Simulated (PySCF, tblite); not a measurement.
# C₃H₃N₃O: changes of charge, part 2 of 2

tblite 0.8.0 and PySCF 2.14.0. Atoms count from 0. Earlier steps stand in the parts before.

### 12 Single point (C₃H₃N₃O): PBE0-D3(BJ)/ma-def2-TZVP in N,N-dimethylformamide

Geometry: PBE0-D3(BJ)/def2-SVP.

The job: settings as JSON, then the geometry in Å.

```
{"job": {"kind": "sp", "xc": "PBE0", "basis": "ma-def2-TZVP", "d3": "d3bj", "grid": 2, "solvent": "N,N-dimethylformamide"}, "charge": 0, "multiplicity": 1}
C     -2.170251     0.135463     0.006148
N     -1.166465     0.563004     0.659328
C      0.099560     0.205391     0.271368
N      1.213314     0.686282     0.737528
C      2.141333    -0.006286     0.025326
N      1.651717    -0.869952    -0.822755
O      0.301858    -0.734683    -0.667171
H     -2.095642    -0.507980    -0.887098
H     -3.173096     0.422932     0.347652
H      3.217573     0.124219     0.137055
```

The program printed:

```text
final grid: 93928 points
cycle   1  E = -355.2842647839  dE = -1.307e-03  |g| = 5.521e-02  |ddm| = 3.810e-01
cycle   2  E = -355.2831567353  dE =  1.108e-03  |g| = 9.225e-02  |ddm| = 1.020e-01
cycle   3  E = -355.2849485856  dE = -1.792e-03  |g| = 4.887e-03  |ddm| = 5.855e-02
cycle   4  E = -355.2849511720  dE = -2.586e-06  |g| = 3.653e-03  |ddm| = 6.021e-03
cycle   5  E = -355.2849535610  dE = -2.389e-06  |g| = 8.249e-04  |ddm| = 2.994e-03
cycle   6  E = -355.2849536854  dE = -1.244e-07  |g| = 4.631e-04  |ddm| = 1.230e-03
cycle   7  E = -355.2849537295  dE = -4.416e-08  |g| = 9.043e-05  |ddm| = 3.344e-04
cycle   8  E = -355.2849537312  dE = -1.651e-09  |g| = 2.286e-05  |ddm| = 7.919e-05
converged SCF energy = -355.2849537312
```

It took 12 s on 1 thread of Arm Neoverse V1, shared host; peak memory 0.76 GiB.

### 13 Single point (C₃H₃N₃O+ (doublet), [CH2]N=C1N=CN=[O+]1): PBE0-D3(BJ)/ma-def2-TZVP in N,N-dimethylformamide

Geometry: PBE0-D3(BJ)/def2-SVP.

The job: settings as JSON, then the geometry in Å.

```
{"job": {"kind": "sp", "xc": "PBE0", "basis": "ma-def2-TZVP", "d3": "d3bj", "grid": 2, "solvent": "N,N-dimethylformamide"}, "charge": 1, "multiplicity": 2}
C     -2.343655     0.302222    -0.192661
N     -1.117816     0.108788    -0.111711
C      0.144636    -0.073150    -0.026645
N      1.079240     0.806752     0.364271
C      2.188420     0.100567     0.259346
N      1.998537    -1.172225    -0.174306
O      0.677991    -1.275905    -0.355559
H     -2.788109     0.679378    -1.131723
H     -2.997691     0.099171     0.674868
H      3.191719     0.467078     0.488953
```

The program printed:

```text
final grid: 93928 points
cycle   1  E = -355.0287837680  dE = -1.463e-03  |g| = 4.142e-02  |ddm| = 2.324e-01
cycle   2  E = -355.0274412672  dE =  1.343e-03  |g| = 6.878e-02  |ddm| = 7.607e-02
cycle   3  E = -355.0296333869  dE = -2.192e-03  |g| = 1.003e-02  |ddm| = 4.448e-02
cycle   4  E = -355.0296781780  dE = -4.479e-05  |g| = 3.257e-03  |ddm| = 6.177e-03
cycle   5  E = -355.0296915768  dE = -1.340e-05  |g| = 2.056e-03  |ddm| = 5.153e-03
cycle   6  E = -355.0296968156  dE = -5.239e-06  |g| = 1.003e-03  |ddm| = 3.316e-03
cycle   7  E = -355.0296983254  dE = -1.510e-06  |g| = 4.614e-04  |ddm| = 2.035e-03
cycle   8  E = -355.0296986308  dE = -3.054e-07  |g| = 2.304e-04  |ddm| = 1.092e-03
cycle   9  E = -355.0296986711  dE = -4.025e-08  |g| = 1.205e-04  |ddm| = 2.690e-04
cycle  10  E = -355.0296986885  dE = -1.741e-08  |g| = 5.030e-05  |ddm| = 1.705e-04
cycle  11  E = -355.0296986938  dE = -5.367e-09  |g| = 2.947e-05  |ddm| = 1.029e-04
converged SCF energy = -355.0296986938
```

Run time: 24 s. Hardware: 1 thread of Arm Neoverse V1, shared host; peak memory 0.76 GiB.

### 14 Single point (C₃H₃N₃O− (doublet)): PBE0-D3(BJ)/ma-def2-TZVP

Geometry: PBE0-D3(BJ)/def2-SVP, that of another charge or spin state.

The job: settings as JSON, then the geometry in Å.

```
{"job": {"kind": "sp", "xc": "PBE0", "basis": "ma-def2-TZVP", "d3": "d3bj", "grid": 2}, "charge": -1, "multiplicity": 2}
C     -2.170251     0.135463     0.006148
N     -1.166465     0.563004     0.659328
C      0.099560     0.205391     0.271368
N      1.213314     0.686282     0.737528
C      2.141333    -0.006286     0.025326
N      1.651717    -0.869952    -0.822755
O      0.301858    -0.734683    -0.667171
H     -2.095642    -0.507980    -0.887098
H     -3.173096     0.422932     0.347652
H      3.217573     0.124219     0.137055
```

The program printed:

```text
final grid: 93928 points
cycle   1  E = -355.2328335728  dE =  2.724e-02  |g| = 3.320e-01  |ddm| = 2.773e+00
cycle   2  E = -355.1412016630  dE =  9.163e-02  |g| = 5.461e-01  |ddm| = 2.702e+00
cycle   3  E = -355.2923905296  dE = -1.512e-01  |g| = 8.057e-02  |ddm| = 8.190e-01
cycle   4  E = -355.2951823499  dE = -2.792e-03  |g| = 2.342e-02  |ddm| = 1.280e-01
cycle   5  E = -355.2953813033  dE = -1.990e-04  |g| = 1.482e-02  |ddm| = 6.144e-02
cycle   6  E = -355.2954927288  dE = -1.114e-04  |g| = 3.908e-03  |ddm| = 4.390e-02
cycle   7  E = -355.2955076016  dE = -1.487e-05  |g| = 2.403e-03  |ddm| = 2.810e-02
cycle   8  E = -355.2955155720  dE = -7.970e-06  |g| = 6.610e-04  |ddm| = 2.388e-02
cycle   9  E = -355.2955163550  dE = -7.830e-07  |g| = 2.635e-04  |ddm| = 5.575e-03
cycle  10  E = -355.2955163932  dE = -3.818e-08  |g| = 1.796e-04  |ddm| = 1.742e-03
cycle  11  E = -355.2955164112  dE = -1.796e-08  |g| = 7.646e-05  |ddm| = 9.369e-04
cycle  12  E = -355.2955164149  dE = -3.685e-09  |g| = 4.362e-05  |ddm| = 5.546e-04
converged SCF energy = -355.2955164149
```

It took 26 s on 1 thread of Arm Neoverse V1, shared host; peak memory 0.76 GiB.

### 15 Relaxing the molecule with GFN2-xTB

This step treats C3H3N3O− (doublet), labelled `[CH2][N-]c1ncno1` (the label fixes atoms and charge, not where charge and spin sit).

The job: settings as JSON, then the geometry in Å.

```
{"job": {"kind": "relax", "xc": "GFN2-xTB", "basis": "xTB"}, "charge": -1, "multiplicity": 2}
C     -2.154000     0.129300     0.000900
N     -1.177200     0.571700     0.636300
C      0.117000     0.197800     0.274600
N      1.210800     0.700900     0.716900
C      2.138100    -0.010100     0.036700
N      1.640700    -0.871700    -0.831500
O      0.302300    -0.728900    -0.678200
H     -2.084200    -0.499000    -0.882100
H     -3.164100     0.416100     0.346400
H      3.208200     0.121500     0.142400
```

The program printed:

```text
step      E/eV     max force
  0    -569.01336    6.309
  1    -569.30284    4.602
  2    -569.50652    0.898
  3    -569.51886    0.340
  4    -569.52163    0.164
  5    -569.52395    0.121
  6    -569.52544    0.137
  7    -569.52698    0.117
  8    -569.52888    0.126
  9    -569.53132    0.178
 10    -569.53387    0.196
 11    -569.53606    0.131
 12    -569.53793    0.140
 13    -569.53981    0.130
 14    -569.54157    0.137
 15    -569.54288    0.110
 16    -569.54371    0.061
 17    -569.54419    0.053
 18    -569.54451    0.052
 19    -569.54473    0.047
 20    -569.54492    0.040
 21    -569.54510    0.038
 22    -569.54528    0.045
 23    -569.54545    0.037
 24    -569.54557    0.030
 25    -569.54566    0.029
 26    -569.54574    0.026
 27    -569.54584    0.027
 28    -569.54597    0.040
 29    -569.54612    0.042
 30    -569.54626    0.031
 31    -569.54637    0.028
 32    -569.54647    0.027
 33    -569.54660    0.035
 34    -569.54672    0.032
 35    -569.54678    0.016
 36    -569.54680    0.008
```

Along the way: (not every step is listed)

```csv
step,energy from step 0 (eV),largest force (eV/Å)
0,0.0000,6.3088
1,-0.2895,4.6025
2,-0.4932,0.8980
3,-0.5055,0.3398
4,-0.5083,0.1643
5,-0.5106,0.1206
6,-0.5121,0.1371
7,-0.5136,0.1167
8,-0.5155,0.1263
10,-0.5205,0.1960
12,-0.5246,0.1399
14,-0.5282,0.1373
16,-0.5303,0.0610
18,-0.5311,0.0517
20,-0.5316,0.0399
22,-0.5319,0.0447
24,-0.5322,0.0301
26,-0.5324,0.0258
28,-0.5326,0.0398
30,-0.5329,0.0311
31,-0.5330,0.0285
32,-0.5331,0.0270
33,-0.5332,0.0354
34,-0.5334,0.0323
35,-0.5334,0.0158
36,-0.5334,0.0084
```

Distances of close pairs at the start and the end, largest changes first:

| bond | before (Å) | after (Å) | change (Å) |
| --- | --- | --- | --- |
| N1–C2 | 1.395 | 1.304 | -0.090 |
| C0–N1 | 1.246 | 1.321 | +0.075 |
| C2–O6 | 1.342 | 1.406 | +0.064 |
| C2–N3 | 1.283 | 1.346 | +0.063 |
| N5–O6 | 1.355 | 1.400 | +0.046 |
| C0–H8 | 1.105 | 1.079 | -0.026 |
| N3–C4 | 1.352 | 1.330 | -0.023 |
| C4–N5 | 1.320 | 1.311 | -0.009 |

The final coordinates are the input of the step that follows.

### 16 Infrared spectrum with GFN2-xTB

The job: settings as JSON, then the geometry in Å.

```
{"job": {"kind": "ir", "xc": "GFN2-xTB", "basis": "xTB"}, "charge": -1, "multiplicity": 2}
C     -2.211185     0.120129     0.008124
N     -1.118158     0.596390     0.577718
C      0.076518     0.218841     0.214667
N      1.232023     0.658230     0.745885
C      2.155491    -0.007528     0.059148
N      1.730417    -0.835530    -0.864324
O      0.336558    -0.718857    -0.799780
H     -2.219677    -0.611807    -0.794790
H     -3.155200     0.491623     0.375646
H      3.210879     0.116208     0.240032
```

The program printed:

```text
mode    cm-1     km/mol
  1     156.4      0.80
  2     208.4      2.41
  3     240.3      3.94
  4     474.0      1.06
  5     512.0      1.32
  6     517.3     25.66
  7     578.3      3.54
  8     659.2      3.53
  9     663.9     39.32
 10     854.4      0.99
 11     854.7     14.99
 12     921.0      3.71
 13     994.3    116.42
 14    1064.0     27.09
 15    1142.3     18.83
 16    1232.6    106.14
 17    1320.3      7.64
 18    1342.7    164.05
 19    1447.3     36.16
 20    1494.6    245.74
 21    1597.6     38.77
 22    2949.2    158.00
 23    3052.8    148.26
 24    3090.2    150.08
ZPE 163.697  H(298)-E 181.741  G(298)-E 84.388 kJ/mol  S 326.52 J/(mol K)
```

Which atoms move in the most intense modes:

```
cm⁻¹  km/mol                               atoms
 664    39.3                    C2 56 %, N3 20 %
 994   116.4                    N5 42 %, O6 40 %
1233   106.1  N3 21 %, C2 20 %, N1 19 %, H9 12 %
1343   164.1  N1 23 %, C2 17 %, N3 15 %, H8 14 %
1495   245.7           C4 60 %, N5 19 %, N3 11 %
2949   158.0                             H7 93 %
3053   148.3                             H8 93 %
3090   150.1                             H9 92 %
```

### 17 Optimising the geometry at PBE0-D3(BJ)/def2-SVP

This step treats C3H3N3O− (doublet), labelled `[CH2][N-]c1ncno1` (the label fixes atoms and charge, not where charge and spin sit).

Settings changed since step 16:

```diff
@@ -1,2 +1,2 @@
-{"job": {"kind": "ir", "xc": "GFN2-xTB", "basis": "xTB"}, "charge": -1, "multiplicity": 2}
+{"job": {"xc": "PBE0", "basis": "def2-SVP", "d3": "d3bj", "grid": 1, "kind": "geom"}, "charge": -1, "multiplicity": 2}
 C     -2.211185     0.120129     0.008124
```

The program printed:

```text
step   0  E = -354.89176206  max force = 0.014236
step   1  E = -354.89321449  max force = 0.007417
step   2  E = -354.89393674  max force = 0.006116
step   3  E = -354.89411046  max force = 0.002006
step   4  E = -354.89414569  max force = 0.001529
step   5  E = -354.89415654  max force = 0.000829
step   6  E = -354.89415944  max force = 0.000705
step   7  E = -354.89416138  max force = 0.000115
optimisation converged
```

Run time: 52 s. Hardware: 1 thread of Arm Neoverse V1, shared host.

Relaxation path:

| step | energy from step 0 (eV) | largest force component (eV/Å) |
| --- | --- | --- |
| 0 | 0.0000 | 0.7320 |
| 1 | -0.0395 | 0.3814 |
| 2 | -0.0592 | 0.3145 |
| 3 | -0.0639 | 0.1032 |
| 4 | -0.0649 | 0.0786 |
| 5 | -0.0652 | 0.0426 |
| 6 | -0.0652 | 0.0363 |
| 7 | -0.0653 | 0.0059 |

Close pairs (by a distance rule), those that changed most:

```csv
bond,before (Å),after (Å),change (Å)
C2–O6,1.406,1.385,-0.021
C0–N1,1.321,1.341,+0.019
C0–H8,1.079,1.097,+0.018
C4–H9,1.078,1.095,+0.017
C0–H7,1.086,1.100,+0.014
N3–C4,1.330,1.337,+0.007
N5–O6,1.400,1.395,-0.005
N1–C2,1.304,1.309,+0.005
```

The next job starts from the end point, and lists it.

```csv
at the end point,value
point group (found at 0.08 Å tolerance),Cs
"rotational constants (GHz, main isotopes)","8.532, 2.315, 1.821"
⟨S²⟩,0.762
```

### 18 Single point (C₃H₃N₃O): PBE0-D3(BJ)/ma-def2-TZVP

Geometry: PBE0-D3(BJ)/def2-SVP, that of another charge or spin state.

The job: settings as JSON, then the geometry in Å.

```
{"job": {"kind": "sp", "xc": "PBE0", "basis": "ma-def2-TZVP", "d3": "d3bj", "grid": 2}, "charge": 0, "multiplicity": 1}
C     -2.207675     0.110342     0.047260
N     -1.110342     0.728911     0.506114
C      0.089959     0.303678     0.201675
N      1.281000     0.818107     0.575248
C      2.152430    -0.002782    -0.019537
N      1.667936    -0.993060    -0.736056
O      0.291923    -0.807072    -0.599822
H     -2.177352    -0.773588    -0.607228
H     -3.187293     0.513500     0.331402
H      3.237989     0.116393     0.065397
```

The program printed:

```text
coarse grid: 9392 points
cycle   1  E = -355.2051519934  dE =  1.279e+00  |g| = 5.585e-01  |ddm| = 2.687e+00
cycle   2  E = -355.1030493045  dE =  1.021e-01  |g| = 9.060e-01  |ddm| = 1.115e+00
cycle   3  E = -355.2693769658  dE = -1.663e-01  |g| = 1.164e-01  |ddm| = 6.344e-01
cycle   4  E = -355.2712513514  dE = -1.874e-03  |g| = 7.438e-02  |ddm| = 1.307e-01
cycle   5  E = -355.2725886297  dE = -1.337e-03  |g| = 1.856e-02  |ddm| = 5.826e-02
cycle   6  E = -355.2726450040  dE = -5.637e-05  |g| = 6.966e-03  |ddm| = 1.418e-02
cycle   7  E = -355.2726545565  dE = -9.552e-06  |g| = 1.425e-03  |ddm| = 4.633e-03
final grid: 93928 points
cycle   8  E = -355.2598319140  dE = -3.706e-05  |g| = 1.251e-02  |ddm| = 7.677e-02
cycle   9  E = -355.2597541410  dE =  7.777e-05  |g| = 2.408e-02  |ddm| = 2.079e-02
cycle  10  E = -355.2598587384  dE = -1.046e-04  |g| = 2.514e-03  |ddm| = 1.465e-02
cycle  11  E = -355.2598600978  dE = -1.359e-06  |g| = 7.292e-04  |ddm| = 2.005e-03
cycle  12  E = -355.2598602069  dE = -1.091e-07  |g| = 2.392e-04  |ddm| = 6.559e-04
cycle  13  E = -355.2598602182  dE = -1.133e-08  |g| = 9.248e-05  |ddm| = 2.381e-04
cycle  14  E = -355.2598602201  dE = -1.947e-09  |g| = 2.170e-05  |ddm| = 7.322e-05
converged SCF energy = -355.2598602201
```

It took 13 s on 1 thread of Arm Neoverse V1, shared host; peak memory 0.71 GiB.

### 19 Single point (C3H3N3O− (doublet), [CH2][N-]c1ncno1): PBE0-D3(BJ)/ma-def2-TZVP

Geometry: PBE0-D3(BJ)/def2-SVP.

Settings changed since step 18:

```diff
@@ -1,2 +1,2 @@
-{"job": {"kind": "sp", "xc": "PBE0", "basis": "ma-def2-TZVP", "d3": "d3bj", "grid": 2}, "charge": 0, "multiplicity": 1}
+{"job": {"kind": "sp", "xc": "PBE0", "basis": "ma-def2-TZVP", "d3": "d3bj", "grid": 2}, "charge": -1, "multiplicity": 2}
 C     -2.207675     0.110342     0.047260
```

The program printed:

```text
final grid: 93928 points
cycle   1  E = -355.2474097579  dE =  2.187e-02  |g| = 3.203e-01  |ddm| = 8.664e-01
cycle   2  E = -355.1633860571  dE =  8.402e-02  |g| = 5.204e-01  |ddm| = 9.401e-01
cycle   3  E = -355.3033163620  dE = -1.399e-01  |g| = 8.302e-02  |ddm| = 4.832e-01
cycle   4  E = -355.3063026542  dE = -2.986e-03  |g| = 2.134e-02  |ddm| = 7.737e-02
cycle   5  E = -355.3064737352  dE = -1.711e-04  |g| = 1.528e-02  |ddm| = 2.984e-02
cycle   6  E = -355.3066000684  dE = -1.263e-04  |g| = 4.732e-03  |ddm| = 1.616e-02
cycle   7  E = -355.3066203652  dE = -2.030e-05  |g| = 2.989e-03  |ddm| = 8.924e-03
cycle   8  E = -355.3066311494  dE = -1.078e-05  |g| = 6.251e-04  |ddm| = 8.376e-03
cycle   9  E = -355.3066315219  dE = -3.725e-07  |g| = 5.700e-04  |ddm| = 1.619e-03
cycle  10  E = -355.3066316565  dE = -1.346e-07  |g| = 1.767e-04  |ddm| = 4.937e-04
cycle  11  E = -355.3066316748  dE = -1.822e-08  |g| = 7.232e-05  |ddm| = 2.837e-04
cycle  12  E = -355.3066316776  dE = -2.863e-09  |g| = 4.881e-05  |ddm| = 1.315e-04
converged SCF energy = -355.3066316776
```

Wall time 26 s (1 thread of Arm Neoverse V1, shared host); peak memory 0.77 GiB.

### 20 Single point (C3H3N3O− (doublet), [CH2][N-]c1ncno1): PBE0-D3(BJ)/ma-def2-TZVP in N,N-dimethylformamide

Geometry: PBE0-D3(BJ)/def2-SVP.

Settings changed since step 19:

```diff
@@ -1,2 +1,2 @@
-{"job": {"kind": "sp", "xc": "PBE0", "basis": "ma-def2-TZVP", "d3": "d3bj", "grid": 2}, "charge": -1, "multiplicity": 2}
+{"job": {"kind": "sp", "xc": "PBE0", "basis": "ma-def2-TZVP", "d3": "d3bj", "grid": 2, "solvent": "N,N-dimethylformamide"}, "charge": -1, "multiplicity": 2}
 C     -2.207675     0.110342     0.047260
```

The program printed:

```text
final grid: 93928 points
cycle   1  E = -355.3950139592  dE = -2.608e-03  |g| = 3.534e-02  |ddm| = 3.501e-01
cycle   2  E = -355.3945547996  dE =  4.592e-04  |g| = 5.024e-02  |ddm| = 1.065e-01
cycle   3  E = -355.3956987155  dE = -1.144e-03  |g| = 5.069e-03  |ddm| = 4.528e-02
cycle   4  E = -355.3957116786  dE = -1.296e-05  |g| = 2.940e-03  |ddm| = 7.553e-03
cycle   5  E = -355.3957171835  dE = -5.505e-06  |g| = 1.373e-03  |ddm| = 4.373e-03
cycle   6  E = -355.3957190144  dE = -1.831e-06  |g| = 7.324e-04  |ddm| = 2.763e-03
cycle   7  E = -355.3957196433  dE = -6.290e-07  |g| = 3.508e-04  |ddm| = 1.466e-03
cycle   8  E = -355.3957197666  dE = -1.232e-07  |g| = 1.960e-04  |ddm| = 6.892e-04
cycle   9  E = -355.3957197952  dE = -2.867e-08  |g| = 5.147e-05  |ddm| = 3.220e-04
cycle  10  E = -355.3957197973  dE = -2.030e-09  |g| = 3.824e-05  |ddm| = 8.550e-05
converged SCF energy = -355.3957197973
```

Wall time 23 s (1 thread of Arm Neoverse V1, shared host); peak memory 0.77 GiB.

### 21 Changes of charge: PBE0-D3(BJ)/ma-def2-TZVP

This step combines the energies above: geometries from PBE0-D3(BJ)/def2-SVP, zero-point and thermal terms from GFN2-xTB.

The job: settings as JSON, then the geometry in Å.

```
{"job": {"kind": "rx", "dirs": [1, -1], "geom": {"xc": "PBE0", "basis": "def2-SVP", "d3": "d3bj", "grid": 1}, "level": {"xc": "PBE0", "basis": "ma-def2-TZVP", "d3": "d3bj", "solvents": ["N,N-dimethylformamide"]}}, "charge": 0, "multiplicity": 1}
C     -2.170251     0.135463     0.006148
N     -1.166465     0.563004     0.659328
C      0.099560     0.205391     0.271368
N      1.213314     0.686282     0.737528
C      2.141333    -0.006286     0.025326
N      1.651717    -0.869952    -0.822755
O      0.301858    -0.734683    -0.667171
H     -2.095642    -0.507980    -0.887098
H     -3.173096     0.422932     0.347652
H      3.217573     0.124219     0.137055
```

Output (the driver's rows laid out field by field):

```text
ionisation and electron attachment, PBE0-D3(BJ)/ma-def2-TZVP // PBE0-D3(BJ)/def2-SVP

row 1
  change                  oxidation
  charge                  1
  multiplicity            2
  vertical_ev             10.2415
  vertical_s2             0.768
  formula                 C3H3N3O
  smiles                  [CH2]N=C1N=CN=[O+]1
  kept                    yes
  pieces                  1
  point_group             Cs
  adiabatic_electronic_ev 9.2464
  adiabatic_ev            9.1501
  free_energy_ev          9.1187
  s2                      0.78
  bonds_moved             1 2 1.372 1.278; 4 5 1.306 1.358; 2 3 1.3 1.342; 3 4 1.359 1.319
  spin_on                 5 N 0.498; 1 N 0.353; 3 N 0.231; 4 C -0.094
  charge_moved            1 N 0.231; 5 N 0.166; 0 C 0.115; 7 H 0.101
  vertical_back_ev        8.2944
  relaxation_parent_ev    0.952
  relaxation_ion_ev       0.9951
  reorganisation_ev       1.9471
  solution                solvent N,N-dimethylformamide, absolute_potential_v 6.8181, solvation_parent_kj -32.1, solvation_ion_kj -254.07

row 2
  change                  reduction
  charge                  -1
  multiplicity            2
  vertical_ev             0.6201
  vertical_s2             0.76
  formula                 C3H3N3O
  smiles                  [CH2][N-]c1ncno1
  kept                    yes
  pieces                  1
  point_group             Cs
  adiabatic_electronic_ev 0.9225
  adiabatic_ev            0.9994
  free_energy_ev          1.0151
  s2                      0.761
  bonds_moved             0 1 1.272 1.341; 1 2 1.372 1.309; 2 3 1.3 1.35; 2 6 1.344 1.385
  spin_on                 0 C 0.664; 2 C 0.119; 5 N 0.113
  charge_moved            0 C -0.281; 5 N -0.14; 1 N -0.139; 3 N -0.13
  vertical_back_ev        1.2727
  relaxation_parent_ev    0.3502
  relaxation_ion_ev       0.3025
  reorganisation_ev       0.6527
  solution                solvent N,N-dimethylformamide, absolute_potential_v 3.1067, solvation_parent_kj -32.1, solvation_ion_kj -233.9
```

Wall time 7.1 min (1 thread of Arm Neoverse V1, shared host); peak memory 0.77 GiB.

Energy taken up on oxidation, or given off on reduction (eV; adiabatic with zero-point energy):

```csv
change,product,vertical,adiabatic,free energy,reorganisation,⟨S²⟩
oxidation (multiplicity 2),[CH2]N=C1N=CN=[O+]1,10.24,9.15,9.12,1.95,0.78
reduction (multiplicity 2),[CH2][N-]c1ncno1,0.62,1.00,1.02,0.65,0.76
```

On oxidation to multiplicity 2 charge changes most on N1 (+0.23 e), N5 (+0.17 e), C0 (+0.12 e); the spin sits on N5 (0.50), N1 (0.35), N3 (0.23); the bond N1–C2 goes from 1.372 to 1.278 Å; the absolute potential is 6.82 V in N,N-dimethylformamide.

On reduction to multiplicity 2 charge changes most on C0 (-0.28 e), N5 (-0.14 e), N1 (-0.14 e); the spin sits on C0 (0.66), C2 (0.12), N5 (0.11); the bond C0–N1 goes from 1.272 to 1.341 Å; the absolute potential is 3.11 V in N,N-dimethylformamide.

### 22 What came out

What follows sums up all 2 parts.

| quantity | value |
| --- | --- |
| strongest single infrared mode (GFN2-xTB) | 1295 cm⁻¹, 116 km/mol |
| zero-point energy (GFN2-xTB) | 40.9 kcal/mol |
| point group | C1 |
| rotational constants (main isotopes) | 8.79, 2.36, 1.86 GHz |
| ionisation energy (PBE0-D3(BJ)/ma-def2-TZVP) | vertical 10.24 eV, adiabatic 9.15 eV |
| electron affinity (PBE0-D3(BJ)/ma-def2-TZVP) | vertical 0.62 eV, adiabatic 1.00 eV |

**Reading.** All 24 modes are real, so the xTB geometry is a minimum. The strongest single mode, at 1295 cm⁻¹, is carried by N3, C4, N5. GFN2-xTB is a fitted tight-binding method: band positions and strengths are rough. Its intensities can rank the bands wrongly. Relaxing lowered the energy by 0.100 eV in 8 steps; the close pair that moved most is N1–C2, from 1.351 to 1.372 Å (PBE0/def2-SVP). No frequency check was run at this level, so the end point may be a saddle. At PBE0-D3(BJ)/ma-def2-TZVP, relaxation with the zero-point term after oxidation moves the energy taken up from 10.24 eV (vertical) to 9.15 eV (adiabatic, with zero-point energy). At PBE0-D3(BJ)/ma-def2-TZVP, relaxation with the zero-point term after reduction moves the energy given off from 0.62 eV (vertical) to 1.00 eV (adiabatic, with zero-point energy).
